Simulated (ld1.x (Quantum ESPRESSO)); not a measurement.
# Pseudopotential generation for niobium: PAW, LDA (PW92)

Do these settings give a usable potential? It is generated, then checked for transferability, scattering, ghosts and hardness.

The numbers are computed with ld1.x (Quantum ESPRESSO) 7.5 (LDA (PW92), scalar-relativistic, spin-unpolarised reference atom).

### Step 1. Starting point

Typed settings, in words:

```
element                 : niobium (Nb, Z = 41)
type                    : PAW
frozen core             : [Kr]
valence charge          : 5
reference configuration : 4d4 5s1 5p0
partial waves           : 5s (bound): rcut 2.60, rcutus 3.05 bohr; 5s channel at 0.8 Ry: rcut 2.60, rcutus 3.05 bohr; 5p (bound, empty): rcut 3.05, rcutus 3.20 bohr; 5p channel at 4.7 Ry: rcut 3.05, rcutus 3.20 bohr; 4d (bound): rcut 2.30, rcutus 2.45 bohr; 4d channel at 0.75 Ry: rcut 2.30, rcutus 2.45 bohr; 4f channel at -0.1 Ry: rcut 3.05, rcutus 3.75 bohr
local potential         : all-electron potential smoothed inside 1.90 bohr (lloc = -1)
core correction         : a·sin(br)/r model core, default radius (core density twice the valence density)
augmentation charge     : BESSEL, radius 1.75 bohr
```

The outer shells as boxes (Hund's rule for the drawing; the calculation is spin-unpolarised):

```
[Kr] core
4d [↑ ][↑ ][↑ ][↑ ][  ]
5s [↑ ]
5p [  ][  ][  ]
```

The nodes and maxima of the atom's own shells, from an earlier all-electron run, set the scale for the radii.

All-electron outer shells of the reference configuration (LDA (PW92), scalar-relativistic, ld1.x):

```json
{"shell": "4s", "level (eV)": "-58.46", "outermost node (bohr)": "0.53", "outermost maximum (bohr)": "1.02"}
{"shell": "4p", "level (eV)": "-34.61", "outermost node (bohr)": "0.54", "outermost maximum (bohr)": "1.12"}
{"shell": "5s", "level (eV)": "-4.19", "outermost node (bohr)": "1.40", "outermost maximum (bohr)": "3.04"}
{"shell": "4d", "level (eV)": "-3.21", "outermost node (bohr)": "0.55", "outermost maximum (bohr)": "1.51"}
{"shell": "5p", "level (eV)": "-1.22", "outermost node (bohr)": "1.62", "outermost maximum (bohr)": "4.21"}
```

### Step 2. Generation

Contents of Nb.in:

```
 &input
   title='Nb', zed=41., rel=1, dft='PW', iswitch=3,
   config='[Kr] 4d4 4f-2 5s1 5p0',
   nld=4, rlderiv=4.05, eminld=-2.0, emaxld=5.0, deld=0.02
 /
 &inputp
   pseudotype=3, lpaw=.true., tm=.true., lloc=-1, rcloc=1.90,
   nlcc=.true.,
   which_augfun='BESSEL', rmatch_augfun=1.75,
   file_pseudopw='Nb.UPF', file_wfcaegen='ae.wfc', file_wfcncgen='nc.wfc', file_beta='beta', file_chi='chi', file_wfcusgen='us.wfc'
 /
7
5S  1  0   1.00   0.00  2.60  3.05  0.0
5S  1  0   0.00   0.80  2.60  3.05  0.0
5P  2  1   0.00   0.00  3.05  3.20  0.0
5P  2  1   0.00   4.70  3.05  3.20  0.0
4D  3  2   4.00   0.00  2.30  2.45  0.0
4D  3  2   0.00   0.75  2.30  2.45  0.0
4F  4  3  -2.00  -0.10  3.05  3.75  0.0
 &test
   configts(1)='4d4 5s1 5p0'
 /
```

Started as:

```
$ ld1.x < Nb.in > Nb.out
```

What the program wrote to Nb.out (without the banner and most projector matrices):

```text
     Program LD1 v.7.5

     !!!!!!!!!!!!!!!!!!! WARNING !!!!!!!!!!!!!!!!!!!!!!!
     Message from routine ld1_readin:
     US requires at least two energies per channel 4F
     !!!!!!!!!!!!!!!!!!!!!!!!!!!!!!!!!!!!!!!!!!!!!!!!!!!
     --------------------------- All-electron run ----------------------------

     Nb
     scalar relativistic calculation

     atomic number is 41.00
     dft =PW   lsd =0 sic =0 latt =0  beta=0.20 tr2=1.0E-14
     Exchange-correlation= PW
                           (   1   4   0   0   0   0   0)
     mesh =1227 r(mesh) = 100.62774 a.u. xmin = -7.00 dx = 0.01250
     1 Ry =  13.60569312 eV, c = 137.03599908

     n l     nl                  e(Ry)          e(Ha)          e(eV)
     1 0     1S 1( 2.00)     -1380.4395      -690.2197    -18781.8356
     2 0     2S 1( 2.00)      -193.1360       -96.5680     -2627.7485
     2 1     2P 1( 6.00)      -172.5887       -86.2943     -2348.1887
     3 0     3S 1( 2.00)       -32.1809       -16.0905      -437.8437
     3 1     3P 1( 6.00)       -25.4651       -12.7326      -346.4706
     4 0     4S 1( 2.00)        -4.2970        -2.1485       -58.4637
     4 1     4P 1( 6.00)        -2.5439        -1.2719       -34.6115
     3 2     3D 1(10.00)       -14.4491        -7.2245      -196.5896
     4 2     4D 1( 4.00)        -0.2358        -0.1179        -3.2076
     5 0     5S 1( 1.00)        -0.3083        -0.1542        -4.1949
     5 1     5P 1( 0.00)        -0.0897        -0.0449        -1.2207

     final scf error:  2.6E-15 reached in  32 iterations

     Etot =   -7631.091569 Ry,   -3815.545785 Ha, -103826.290084 eV

     Ekin =    7854.867371 Ry,    3927.433686 Ha,  106870.914974 eV
     Encl =  -18393.086457 Ry,   -9196.543228 Ha, -250250.689916 eV
     Eh   =    3136.226939 Ry,    1568.113470 Ha,   42670.541300 eV
     Exc  =    -229.099423 Ry,    -114.549711 Ha,   -3117.056441 eV

     normalization and overlap integrals

     s(1S/1S) =  1.000000  <r> =   0.0361  <r2> =    0.0018  r(max) =   0.0235
     s(2S/2S) =  1.000000  <r> =   0.1582  <r2> =    0.0295  r(max) =   0.1335
     s(2P/2P) =  1.000000  <r> =   0.1378  <r2> =    0.0232  r(max) =   0.1066
     s(3S/3S) =  1.000000  <r> =   0.4441  <r2> =    0.2261  r(max) =   0.3961
     s(3P/3P) =  1.000000  <r> =   0.4465  <r2> =    0.2322  r(max) =   0.3912
     s(4S/4S) =  1.000000  <r> =   1.1576  <r2> =    1.5219  r(max) =   1.0242
     s(4P/4P) =  1.000000  <r> =   1.3025  <r2> =    1.9520  r(max) =   1.1179
     s(3D/3D) =  1.000000  <r> =   0.4333  <r2> =    0.2265  r(max) =   0.3325
     s(4D/4D) =  1.000000  <r> =   2.2161  <r2> =    6.2603  r(max) =   1.5090
     s(5S/5S) =  1.000000  <r> =   3.6832  <r2> =   15.5822  r(max) =   3.0387
     s(5P/5P) =  1.000000  <r> =   5.2701  <r2> =   32.5743  r(max) =   4.2056

     ------------------------ End of All-electron run ------------------------

     --------------------- Generating PAW atomic setup --------------------

      Generating local potential from pseudized AE potential:
      Matching radius rcloc =   1.9000

      Local pseudo, rcloc= 1.890 Estimated cut-off energy=     6.99 Ry

      Computing core charge for nlcc:

       r > 1.65 : true rho core
       r < 1.65 : rho core = a sin(br)/r    a=   4.59  b=   1.59

      Integrated core pseudo-charge :   6.54
      Wfc-us  5S rcutus= 3.039  Estimated cut-off energy=     4.80 Ry
      Wfc-us  5S rcutus= 3.039  Estimated cut-off energy=     6.92 Ry
      Wfc-us  5P rcutus= 3.194  Estimated cut-off energy=     6.97 Ry
      Wfc-us  5P rcutus= 3.194  Estimated cut-off energy=     7.21 Ry
      Wfc-us  4D rcutus= 2.426  Estimated cut-off energy=    19.53 Ry
      Wfc-us  4D rcutus= 2.426  Estimated cut-off energy=    29.99 Ry
      Wfc-us  4F rcutus= 3.711  Estimated cut-off energy=    10.02 Ry

     Required augmentation: BESSEL   radius:    1.750000
     Suggested rho cutoff for augmentation:  50.30 Ry

     Estimated PAW energy = -234.303888 Ryd

     The PAW screened D coefficients
     0.68982     0.79076     0.00000     0.00000     0.00000     0.00000
     0.00000
     0.79076     0.91957     0.00000     0.00000     0.00000     0.00000
     0.00000
     0.00000     0.00000     0.10531     0.44419     0.00000     0.00000
     0.00000
     0.00000     0.00000     0.44419     1.97613     0.00000     0.00000
     0.00000
     0.00000     0.00000     0.00000     0.00000    -0.22930    -0.10497
     0.00000
     0.00000     0.00000     0.00000     0.00000    -0.10497    -0.08045
     0.00000
     0.00000     0.00000     0.00000     0.00000     0.00000     0.00000
    -0.00169

     The PAW descreened D coefficients (US)
     0.00491    -0.01875     0.00000     0.00000     0.00000     0.00000
     0.00000
    -0.01875    -0.03371     0.00000     0.00000     0.00000     0.00000
     0.00000
     0.00000     0.00000     0.09701    -0.21754     0.00000     0.00000
     0.00000
     0.00000     0.00000    -0.21754    -3.40050     0.00000     0.00000
     0.00000
     0.00000     0.00000     0.00000     0.00000     1.37010     0.95874
     0.00000
     0.00000     0.00000     0.00000     0.00000     0.95874     0.60907
     0.00000
     0.00000     0.00000     0.00000     0.00000     0.00000     0.00000
    -0.00905

     ------------------- End of pseudopotential generation -------------------

     [... the all-electron block is printed once more ...]


     Computing logarithmic derivative in   4.02569
     Computing logarithmic derivative in   4.02569
     Computing the partial wave expansion
     R is outside the sphere for l=    0 j= 0.00
     R is outside the sphere for l=    0 j= 0.00
     R is outside the sphere for l=    1 j= 0.00
     R is outside the sphere for l=    1 j= 0.00
     R is outside the sphere for l=    2 j= 0.00
     R is outside the sphere for l=    2 j= 0.00
     R is outside the sphere for l=    3 j= 0.00

     ---------------------- Testing the pseudopotential ----------------------

     Nb
     scalar relativistic calculation

     atomic number is 41.00   valence charge is  5.00
     dft = SLA  PW   NOGX NOGC   lsd =0 sic =0 latt =0  beta=0.20 tr2=1.0E-14
     mesh =1227 r(mesh) = 100.62774 xmin = -7.00 dx = 0.01250

     n l     nl             e AE (Ry)        e PS (Ry)    De AE-PS (Ry)
     3 2     4D   1( 4.00)       -0.23575       -0.23575        0.00000
     1 0     5S   1( 1.00)       -0.30832       -0.30832        0.00000
     2 1     5P   1( 0.00)       -0.08972       -0.08972        0.00000

     eps = 2.6E-15  iter =  3

     Etot =   -7631.091569 Ry,   -3815.545785 Ha, -103826.290084 eV
     Etotps =  -234.303889 Ry,    -117.151945 Ha,   -3187.866817 eV

     Ekin =      28.063068 Ry,      14.031534 Ha,     381.817498 eV
     Encl =     -42.513124 Ry,     -21.256562 Ha,    -578.420521 eV
     Ehrt =       9.245587 Ry,       4.622793 Ha,     125.792616 eV
     Ecxc =    -229.099421 Ry,    -114.549710 Ha,   -3117.056411 eV
     (Ecc =      -6.499456 Ry,      -3.249728 Ha,     -88.429607 eV)

     ---------------------- End of pseudopotential test ----------------------
```

Wall time 1.7 s (1 thread of Neoverse-V2, shared host). (Generation and the later configuration tests together.)

All-electron and pseudo partial waves u(r) = r·R(r), from the program's wave files:

| r (bohr) | 5s AE | 5s PS | 4d AE | 4d PS |
| --- | --- | --- | --- | --- |
| 0.188 | 0.0078 | 0.0387 | -0.2608 | 0.0037 |
| 0.375 | 0.1511 | 0.0778 | -0.2547 | 0.0275 |
| 0.562 | -0.0563 | 0.1180 | 0.0149 | 0.0848 |
| 0.750 | -0.2304 | 0.1599 | 0.2937 | 0.1782 |
| 0.938 | -0.2642 | 0.2035 | 0.4969 | 0.2971 |
| 1.125 | -0.1923 | 0.2482 | 0.6184 | 0.4218 |
| 1.312 | -0.0682 | 0.2939 | 0.6775 | 0.5316 |
| 1.500 | 0.0706 | 0.3402 | 0.6940 | 0.6097 |
| 1.688 | 0.2011 | 0.3857 | 0.6835 | 0.6475 |
| 1.875 | 0.3126 | 0.4292 | 0.6572 | 0.6478 |
| 2.062 | 0.4027 | 0.4695 | 0.6224 | 0.6220 |
| 2.250 | 0.4718 | 0.5054 | 0.5834 | 0.5837 |
| 2.438 | 0.5214 | 0.5355 | 0.5432 | 0.5432 |
| 2.625 | 0.5542 | 0.5585 | 0.5037 | 0.5037 |
| 2.812 | 0.5731 | 0.5738 | 0.4655 | 0.4655 |
| 3.000 | 0.5806 | 0.5806 | 0.4291 | 0.4291 |
| 3.188 | 0.5789 | 0.5789 | 0.3949 | 0.3949 |
| 3.375 | 0.5699 | 0.5699 | 0.3631 | 0.3631 |
| 3.562 | 0.5553 | 0.5553 | 0.3335 | 0.3335 |
| 3.750 | 0.5365 | 0.5365 | 0.3059 | 0.3059 |
| 3.938 | 0.5145 | 0.5145 | 0.2804 | 0.2804 |
| 4.125 | 0.4905 | 0.4905 | 0.2570 | 0.2570 |
| 4.312 | 0.4652 | 0.4652 | 0.2353 | 0.2353 |
| 4.500 | 0.4391 | 0.4391 | 0.2153 | 0.2153 |
| 4.688 | 0.4127 | 0.4127 | 0.1969 | 0.1969 |
| 4.875 | 0.3866 | 0.3866 | 0.1801 | 0.1801 |

### Step 3. Testing the new file in other configurations

Contents of Nb.test.in:

```
 &input
   title='Nb', zed=41., rel=1, dft='PW', iswitch=2,
   config='[Kr] 4d4 4f-2 5s1 5p0'
 /
 &test
   file_pseudo='Nb.UPF', nconf=10,
   configts(1)='4d4 5s1 5p0',
   configts(2)='4d4 5s0 5p0',
   configts(3)='4d3 5s0 5p0',
   configts(4)='4d2 5s0 5p0',
   configts(5)='4d3 5s2 5p0',
   configts(6)='4d4 5s0.5 5p0',
   configts(7)='4d4 5s0 5p1',
   configts(8)='4d3 5s1 5p0',
   configts(9)='4d4 5s1 5p0', lsdts(9)=1,
   configts(10)='4d4 5s0 5p0', lsdts(10)=1
 /
```

Started as:

```
$ ld1.x < Nb.test.in > Nb.test.out
```

Nb.test.out, the pseudopotential blocks, each with the warnings that came before it:

```text
     ---------------------- Testing the pseudopotential ----------------------

     Nb
     scalar relativistic calculation

     atomic number is 41.00   valence charge is  5.00
     dft =SLA  PW   NOGX NOGC   lsd =0 sic =0 latt =0  beta=0.20 tr2=1.0E-14
     mesh =1227 r(mesh) = 100.62774 xmin = -7.00 dx = 0.01250

     n l     nl             e AE (Ry)        e PS (Ry)    De AE-PS (Ry)
     3 2     4D   1( 4.00)       -0.23575       -0.23575        0.00000
     1 0     5S   1( 1.00)       -0.30832       -0.30832        0.00000
     2 1     5P   1( 0.00)       -0.08972       -0.08972        0.00000

     eps = 2.6E-15  iter =  3

     Etot =   -7631.091569 Ry,   -3815.545785 Ha, -103826.290084 eV
     Etotps =  -234.303889 Ry,    -117.151945 Ha,   -3187.866817 eV

     Ekin =      28.063068 Ry,      14.031534 Ha,     381.817498 eV
     Encl =     -42.513124 Ry,     -21.256562 Ha,    -578.420521 eV
     Ehrt =       9.245587 Ry,       4.622793 Ha,     125.792616 eV
     Ecxc =    -229.099421 Ry,    -114.549710 Ha,   -3117.056411 eV
     (Ecc =      -6.499456 Ry,      -3.249728 Ha,     -88.429607 eV)

     ---------------------- End of pseudopotential test ----------------------

     Warning: n=2, l=1 expected 0 nodes, found 1
     ---------------------- Testing the pseudopotential ----------------------

     Nb
     [...]
     n l     nl             e AE (Ry)        e PS (Ry)    De AE-PS (Ry)
     3 2     4D   1( 4.00)       -0.70169       -0.70134       -0.00034
     1 0     5S   1( 0.00)       -0.71483       -0.71450       -0.00033
     2 1     5P   1( 0.00)       -0.43445       -0.43445        0.00000

     eps = 2.0E-15  iter =  9

     Etot =   -7630.583798 Ry,   -3815.291899 Ha, -103819.381499 eV
     Etotps =  -233.796113 Ry,    -116.898056 Ha,   -3180.958160 eV
     dEtot_ae =       0.507772 Ry
     dEtot_ps =       0.507777 Ry,   Delta E=      -0.000005 Ry

     [...]
     ---------------------- End of pseudopotential test ----------------------

     ---------------------- Testing the pseudopotential ----------------------

     Nb
     [...]
     n l     nl             e AE (Ry)        e PS (Ry)    De AE-PS (Ry)
     3 2     4D   1( 3.00)       -1.42025       -1.43586        0.01562  !
     1 0     5S   1( 0.00)       -1.26362       -1.26773        0.00411
     2 1     5P   1( 0.00)       -0.90638       -0.90959        0.00321

     eps = 2.0E-17  iter =  7

     Etot =   -7629.534689 Ry,   -3814.767344 Ha, -103805.107646 eV
     Etotps =  -232.741236 Ry,    -116.370618 Ha,   -3166.605838 eV
     dEtot_ae =       1.556880 Ry
     dEtot_ps =       1.562653 Ry,   Delta E=      -0.005773 Ry

     [...]
     ---------------------- End of pseudopotential test ----------------------

     ---------------------- Testing the pseudopotential ----------------------

     Nb
     [...]
     n l     nl             e AE (Ry)        e PS (Ry)    De AE-PS (Ry)
     3 2     4D   1( 2.00)       -2.26320       -2.32058        0.05738  !
     1 0     5S   1( 0.00)       -1.89119       -1.91379        0.02260  !
     2 1     5P   1( 0.00)       -1.46184       -1.49195        0.03011  !

     eps = 4.1E-15  iter =  8

     Etot =   -7627.702050 Ry,   -3813.851025 Ha, -103780.173321 eV
     Etotps =  -230.874428 Ry,    -115.437214 Ha,   -3141.206622 eV
     dEtot_ae =       3.389520 Ry
     dEtot_ps =       3.429461 Ry,   Delta E=      -0.039942 Ry

     [...]
     ---------------------- End of pseudopotential test ----------------------

     ---------------------- Testing the pseudopotential ----------------------

     Nb
     [...]
     n l     nl             e AE (Ry)        e PS (Ry)    De AE-PS (Ry)
     3 2     4D   1( 3.00)       -0.35108       -0.35671        0.00563  !
     1 0     5S   1( 2.00)       -0.35697       -0.35708        0.00011
     2 1     5P   1( 0.00)       -0.11437       -0.11415       -0.00022

     eps = 2.0E-16  iter =  9

     Etot =   -7631.132447 Ry,   -3815.566224 Ha, -103826.846258 eV
     Etotps =  -234.342568 Ry,    -117.171284 Ha,   -3188.393070 eV
     dEtot_ae =      -0.040878 Ry
     dEtot_ps =      -0.038679 Ry,   Delta E=      -0.002199 Ry

     [...]
     ---------------------- End of pseudopotential test ----------------------

     ---------------------- Testing the pseudopotential ----------------------

     Nb
     [...]
     n l     nl             e AE (Ry)        e PS (Ry)    De AE-PS (Ry)
     3 2     4D   1( 4.00)       -0.45889       -0.45865       -0.00024
     1 0     5S   1( 0.50)       -0.50600       -0.50594       -0.00006
     2 1     5P   1( 0.00)       -0.25592       -0.25592        0.00000

     eps = 2.2E-15  iter =  9

     Etot =   -7630.888630 Ry,   -3815.444315 Ha, -103823.528961 eV
     Etotps =  -234.100910 Ry,    -117.050455 Ha,   -3185.105143 eV
     dEtot_ae =       0.202939 Ry
     dEtot_ps =       0.202979 Ry,   Delta E=      -0.000041 Ry

     [...]
     ---------------------- End of pseudopotential test ----------------------
```

4 tests gave no usable energy difference (4d4 5s0 5p1; 4d3 5s1 5p0); the test run stopped with "negative rho".

Excitation and ionisation energies from 4d4 5s1 5p0, with the error of the potential. A star marks tests that logged a warning.

```tsv
valence configuration	charge	ΔE all-electron (eV)	error AE − PS (meV)
4d4 5s0 5p0 *	+1	6.909	-0.1
4d3 5s0 5p0	+2	21.182	-79
4d2 5s0 5p0	+3	46.117	-543
4d3 5s2 5p0	0	-0.556	-30
4d4 5s0.5 5p0	+0.5	2.761	-0.6
```

### Step 4. Logarithmic derivatives

Taken from the files of the generation run. The phase is arctan(r·u′/u) with u = r·R, unwrapped, with energies in Ry. A pole is an energy at which the radial function vanishes at the test radius. The pseudo phase is shifted by a multiple of π to meet the all-electron one at the reference energy. Levels narrower than the energy grid can be missing from the poles. Left out: f, where the overlap operator is not positive , so their phases aren't trusted. The last column is the largest difference on the grid between −1 and +1 Ry.

| channel | radius (bohr) | reference (Ry) | poles AE | poles PS | window around the reference with phases within 0.05 rad (Ry) | largest difference near zero (rad) |
| --- | --- | --- | --- | --- | --- | --- |
| s | 4.03 | -0.31 | 0.24, 3.64 | 0.24, 3.52 | below 4.5 | 0.000 |
| p | 4.03 | -0.09 | 0.84, 4.40 | 0.07, 0.84, 4.40 | below 0.1 | 3.144 |
| d | 4.03 | -0.24 | -0.14, 2.09 | -0.14, 2.08 | below 3.2 | 0.000 |

Phases (rad) along the scan:

| E (Ry) | p AE | p PS | s AE | s PS |
| --- | --- | --- | --- | --- |
| -2.00 | 1.382 | 1.381 | 1.369 | 1.369 |
| -1.52 | 1.348 | 1.346 | 1.324 | 1.324 |
| -1.04 | 1.286 | 1.284 | 1.225 | 1.225 |
| -0.56 | 1.129 | 1.127 | 0.711 | 0.711 |
| -0.08 | 0.081 | 0.081 | -1.362 | -1.362 |
| 0.40 | -1.368 | -4.510 | -1.628 | -1.628 |
| 0.88 | -1.581 | -4.725 | -1.769 | -1.769 |
| 1.36 | -1.696 | -4.843 | -2.055 | -2.056 |
| 1.84 | -1.860 | -5.021 | -3.736 | -3.753 |
| 2.32 | -2.672 | -5.982 | -4.464 | -4.471 |
| 2.80 | -4.329 | -7.498 | -4.610 | -4.616 |
| 3.28 | -4.566 | -7.713 | -4.677 | -4.686 |
| 3.76 | -4.650 | -7.793 | -4.723 | -4.737 |
| 4.24 | -4.699 | -7.841 | -4.765 | -4.794 |
| 4.72 | -4.737 | -7.879 | -4.815 | -4.904 |

### Step 5. Plane-wave convergence, by spherical Bessel functions

A separate test, outside the generator: the pseudo-atom's Hamiltonian at the reference potential is diagonalised in spherical Bessel functions j_l(qr) that vanish at 20 bohr, with q² up to the cutoff.

No cutoffs are read. The overlap operator is not positive in f (lowest eigenvalue -0.172), so the test is not defined there. Ghost test: ghost state, bound below the all-electron valence or empty levels of the same l: s at -49.3 eV (f not tested).

### Step 6. What came out

| quantity | value |
| --- | --- |
| cutoffs | not determined |
| bound ghosts | s at -49.34 eV |
| largest test error (AE − PS) | -543 meV, for 4d2 5s0 5p0 (4 tests unsolved) |
| largest phase difference near zero energy, channels read | 3.144 rad |
| lowest eigenvalue of the overlap (Bessel basis) | -0.172 (f) |

In words: It has a bound ghost (s), a state that the atom doesn't have, and that rules the file out. The overlap operator is not positive definite in f, so a plane-wave run would break down once the basis is large enough. By total energies transferability is poor: the largest error is 543 meV on 46.1 eV, for 4d2 5s0 5p0. That test lies far up in energy; among those under 40 eV, nearer to bonding, the largest error is 79 meV. The test run broke off, so later configurations gave nothing; the verdict rests on few tests. No cutoffs are read. Near zero energy the largest phase difference among the channels read is 3.14 rad, in the p channel. A step near π is an extra or missing state, not a misfit of shape. The pseudo curves have a pole with no partner nearby in the atom's: p at 0.07 Ry. At positive energy that is a spurious or a displaced resonance.
